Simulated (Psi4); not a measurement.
**DSD-PBEP86/def2-SVPD (core potential, density fitting for correlation) run of MoO3 (molybdenum trioxide)**

What is the energy change on altering one bond length of MoO3 (molybdenum trioxide) at DSD-PBEP86/def2-SVPD (core potential, density fitting for correlation)? 

Program for the calculation: Psi4 1.11.

## (1) The molecule

The species is MoO3 (4 atoms), meant as a singlet with charge 0. SMILES: `[O]=[Mo](=[O])=[O]`. The coordinates come from a PBE0-D4/def2-TZVP relaxation.

Bond lengths: O1–Mo2 1.692 Å, Mo2–O3 1.692 Å, Mo2–O4 1.692 Å. Angles: O1–Mo2–O3 110.3°, O1–Mo2–O4 110.3°, O3–Mo2–O4 110.3°.

## (2) A single-point energy at DSD-PBEP86/def2-SVPD (core potential, density fitting for correlation)

The input, job.dat:

```
memory 1600 MB

molecule m {
  O     -1.82925489    -0.28308097     2.38577923
  Mo    -0.26097118    -0.63589284    -0.37851214
  O      2.84781727    -1.14819759     0.16780768
  O     -0.65233346     1.95322092    -2.21362518
  units bohr
  symmetry c1
}

set {
  puream true
  e_convergence 1e-09
  d_convergence 1e-08
  scf_type pk
  dft_radial_points 99
  dft_spherical_points 590
  num_frozen_docc 3
}

e, wfn = energy('dsd-pbep86/def2-SVPD', return_wfn=True)
```

Launch:

```sh
psi4 -n 1 job.dat job.out
```

job.out, shortened:

```text
[...]
    !!!  WARNING: ECP capability is in beta. Please check occupations closely.  !!!
[...]
  Running in c1 symmetry.
[...]
  Nuclear repulsion =  141.662163929513753
[...]
  Multiplicity = 1
[...]
  Nalpha       = 19
  Nbeta        = 19
[...]
    Number of basis functions: 103
[...]
   @RKS iter   1:  -291.64244989122324   -2.73800e-01   1.42806e-02 ADIIS/DIIS
[...]
   @RKS iter  17:  -292.62161432482708   -5.11591e-12   6.03213e-09 DIIS
[...]
    Orbital Energies [Eh]
    ---------------------
    Doubly Occupied:
       1A    -20.107693     2A    -20.107675     3A    -20.107661
       4A     -3.063860     5A     -1.973515     6A     -1.973500
       7A     -1.955263     8A     -1.148771     9A     -1.127834
      10A     -1.127816    11A     -0.581859    12A     -0.581854
      13A     -0.540921    14A     -0.539806    15A     -0.539786
      16A     -0.444533    17A     -0.439360    18A     -0.438121
      19A     -0.438113
[...]
  @RKS Final Energy:  -292.62161432482708
   => Energetics <=
    Nuclear Repulsion Energy =            141.6621639295137527
    One-Electron Energy =                -707.2702000970925837
    Two-Electron Energy =                 282.5659576927515673
    DFT Exchange-Correlation Energy =      -9.5795358499998162
    Empirical Dispersion Energy =           0.0000000000000000
    VV10 Nonlocal Energy =                  0.0000000000000000
    Total Energy =                       -292.6216143248270782
[...]
 Multipole Moments:
 ------------------------------------------------------------------------------------
     Multipole            Electronic (a.u.)      Nuclear  (a.u.)        Total (a.u.)
 ------------------------------------------------------------------------------------
 L = 1.  Multiply by 2.5417464519 to convert [e a0] to [Debye]
 Dipole X            :         -5.2033204            4.4055885           -0.7977318
 Dipole Y            :        -11.0010444            9.3146936           -1.6863508
 Dipole Z            :         -6.6810951            5.6567727           -1.0243224
 Magnitude           :                                                    2.1282367
[...]
```

Wall time 23 s (1 thread of Intel Xeon Platinum 8259CL at 2.50GHz (Skylake/Cascade Lake), shared host); peak memory 0.63 GiB.

## (3) The distorted shape at the same level

The input, job.py:

```python
import psi4

psi4.set_memory(1600000000)
psi4.set_num_threads(1)
psi4.core.set_output_file('moo3.out', False)

m = psi4.geometry("""
O
Mo 1 1.692151
O 2 3.0459 1 110.29086
O 2 1.69207 1 110.28925 3 -122.06303
units angstrom
symmetry c1
no_reorient
no_com
""")

psi4.set_options({
    'puream': True,
    'e_convergence': 1e-09,
    'd_convergence': 1e-08,
    'scf_type': 'pk',
    'dft_radial_points': 99,
    'dft_spherical_points': 590,
    'num_frozen_docc': 3,
})

E, wfn = psi4.energy('dsd-pbep86/def2-SVPD', molecule=m, return_wfn=True)
print('E =', round(E, 9))
for k, v in sorted(psi4.core.scalar_variables().items()):
    print(f'{k:45s} {v:18.10f}')
```

Launch:

```sh
python job.py
```

moo3.out, shortened:

```text
[...]
    !!!  WARNING: ECP capability is in beta. Please check occupations closely.  !!!
[...]
  Running in c1 symmetry.
[...]
  Nuclear repulsion =  118.791882007401554
[...]
  Multiplicity = 1
[...]
  Nalpha       = 19
  Nbeta        = 19
[...]
    Number of basis functions: 103
[...]
   @RKS iter   1:  -290.51036880532723    1.88288e-01   1.64384e-02 ADIIS/DIIS
[...]
   @RKS iter  52:  -292.35947883697673   -7.54312e-11   7.03706e-09 DIIS
[...]
    Orbital Energies [Eh]
    ---------------------
    Doubly Occupied:
       1A    -20.185388     2A    -20.114099     3A    -20.114075
       4A     -3.022882     5A     -1.946285     6A     -1.929201
       7A     -1.892904     8A     -1.136958     9A     -1.123474
      10A     -1.117710    11A     -0.560818    12A     -0.552465
      13A     -0.504638    14A     -0.498366    15A     -0.493357
      16A     -0.488049    17A     -0.472197    18A     -0.439701
      19A     -0.316562
[...]
  @RKS Final Energy:  -292.35947883697673
   => Energetics <=
    Nuclear Repulsion Energy =            118.7918820074015542
    One-Electron Energy =                -661.7036735362827358
    Two-Electron Energy =                 260.0703710898778809
    DFT Exchange-Correlation Energy =      -9.5180583979734426
    Empirical Dispersion Energy =           0.0000000000000000
    VV10 Nonlocal Energy =                  0.0000000000000000
    Total Energy =                       -292.3594788369767343
[...]
 Multipole Moments:
 ------------------------------------------------------------------------------------
     Multipole            Electronic (a.u.)      Nuclear  (a.u.)        Total (a.u.)
 ------------------------------------------------------------------------------------
 L = 1.  Multiply by 2.5417464519 to convert [e a0] to [Debye]
 Dipole X            :         11.6461691           -9.7442940            1.9018751
 Dipole Y            :         14.8993461          -14.5938508            0.3054953
 Dipole Z            :          1.3658253           -0.3559665            1.0098588
 Magnitude           :                                                    2.1749186
[...]
```

Standard output:

```text
E = -292.907848626
CURRENT ENERGY                                   -292.9078486261
CURRENT REFERENCE ENERGY                         -292.3594788370
DD SOLVATION ENERGY                                 0.0000000000
DFT FUNCTIONAL TOTAL ENERGY                      -292.3594788370
DFT TOTAL ENERGY                                 -292.9078486261
DFT VV10 ENERGY                                     0.0000000000
DFT XC ENERGY                                      -9.5180583980
DOUBLE-HYBRID CORRECTION ENERGY                    -0.5483697891
DSD-PBEP86 DOUBLE-HYBRID CORRECTION ENERGY         -0.5483697891
DSD-PBEP86 TOTAL ENERGY                          -292.9078486261
GRID ELECTRONS ALPHA                               18.9999996691
GRID ELECTRONS BETA                                18.9999996691
GRID ELECTRONS TOTAL                               37.9999993383
NUCLEAR REPULSION ENERGY                          118.7918820074
ONE-ELECTRON ENERGY                              -661.7036735363
PCM POLARIZATION ENERGY                             0.0000000000
PE ENERGY                                           0.0000000000
SCF ITERATION ENERGY                             -292.3594788370
SCF ITERATIONS                                     52.0000000000
SCF TOTAL ENERGY                                 -292.3594788370
TWO-ELECTRON ENERGY                               260.0703710899
XC GRID RADIAL POINTS                              99.0000000000
XC GRID SPHERICAL POINTS                          590.0000000000
XC GRID TOTAL POINTS                           226598.0000000000
```

Wall time 70 s (1 thread of Intel Xeon Platinum 8259CL at 2.50GHz (Skylake/Cascade Lake), shared host); peak memory 0.71 GiB.

## (4) What came out

Level: DSD-PBEP86/def2-SVPD (core potential, density fitting for correlation), 3 core orbitals frozen.

```
                                                          quantity          value
                                         first shape: total energy  -293.20786 Eh
                    first shape: HOMO energy (SCF part's orbitals)      -11.92 eV
                    first shape: LUMO energy (SCF part's orbitals)       -3.20 eV
                  first shape: HOMO–LUMO gap (SCF part's orbitals)        8.72 eV
                                     distorted shape: total energy  -292.90785 Eh
                distorted shape: HOMO energy (SCF part's orbitals)       -8.61 eV
                distorted shape: LUMO energy (SCF part's orbitals)       -3.58 eV
              distorted shape: HOMO–LUMO gap (SCF part's orbitals)        5.04 eV
energy change with the Mo2–O3 bond stretched from 1.692 to 3.046 Å       8.164 eV
```

**Reading.** With the Mo2–O3 bond stretched from 1.692 to 3.046 Å the energy rises by 8.16 eV (788 kJ/mol). The first shape isn't relaxed at this level, so the change isn't measured from a minimum. A restricted reference can't describe the breaking bond well at this length.
